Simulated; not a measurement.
# YSn3: the cost of one run

Program: an electronic-structure code. Level of theory: DFT PBE, scalar-relativistic, plane waves, PAW. These are calculated values, not measurements.

3 further runs of the same task are left out: 3 that didn't finish.

**1. The system as given**

It takes space group Fm-3m (No. 225, cubic). Conventional cell: a = 7.642 Å, b = 7.642 Å, c = 7.642 Å, α = 90.00°, β = 90.00°, γ = 90.00°. Y (site symmetry m-3m) is surrounded by 8 Sn at 3.31 Å. Sn (site symmetry m-3m) has 8 Sn at 3.31 Å as nearest neighbours. Sn (site symmetry -43m) is surrounded by 4 Y at 3.31 Å and 4 Sn at 3.31 Å.

Coordinates:

```xyz
4
Lattice="0.0000 3.8208 3.8208 3.8208 0.0000 3.8208 3.8208 3.8208 0.0000" Properties=species:S:1:pos:R:3 pbc="T T T"
Y     0.0000    0.0000    0.0000
Sn    3.8208    3.8208    3.8208
Sn    1.9104    1.9104    1.9104
Sn    5.7312    5.7312    5.7312
```

The structure comes from the Materials Project (structure only).

**2. A distortion that keeps the symmetry**

What differs from the listed cell: strain xx, yy, zz, yz, xz, xy = -0.1, -0.1, -0.1, +0.0, +0.0, +0.0 %.

The input, input.yaml:

```yaml
crystal:
  lattice:
    - [0.0, 3.8152860653, 3.8152860653]
    - [3.8152860653, 0.0, 3.8152860653]
    - [3.8152860653, 3.8152860653, 0.0]
  atoms:
    - { symbol: "Y", position: [0.0, 0.0, 0.0] }
    - { symbol: Sn, position: [0.5, 0.5, 0.5] }
    - { symbol: Sn, position: [0.25, 0.25, 0.25] }
    - { symbol: Sn, position: [0.75, 0.75, 0.75] }
basis:
  ecutwfc: 420
kpoints:
  mp_grid: { grid: [10, 10, 10] }
hamiltonian:
  xc: pbe
scf:
  occupations: { method: gaussian, width: 0.1 }
output:
  forces: true
  stress: true
  eigenvalues: true
```

The run is started by

```sh
$ dft run input.yaml --threads 1 --pin off --max-ram 1331MiB --backend cpu --events-out ev --progress --plain --runs-dir out
```

What time and memory should one allow on 1 thread of an Arm CPU, shared host?

About 16 s, with a peak of 0.48 GiB.
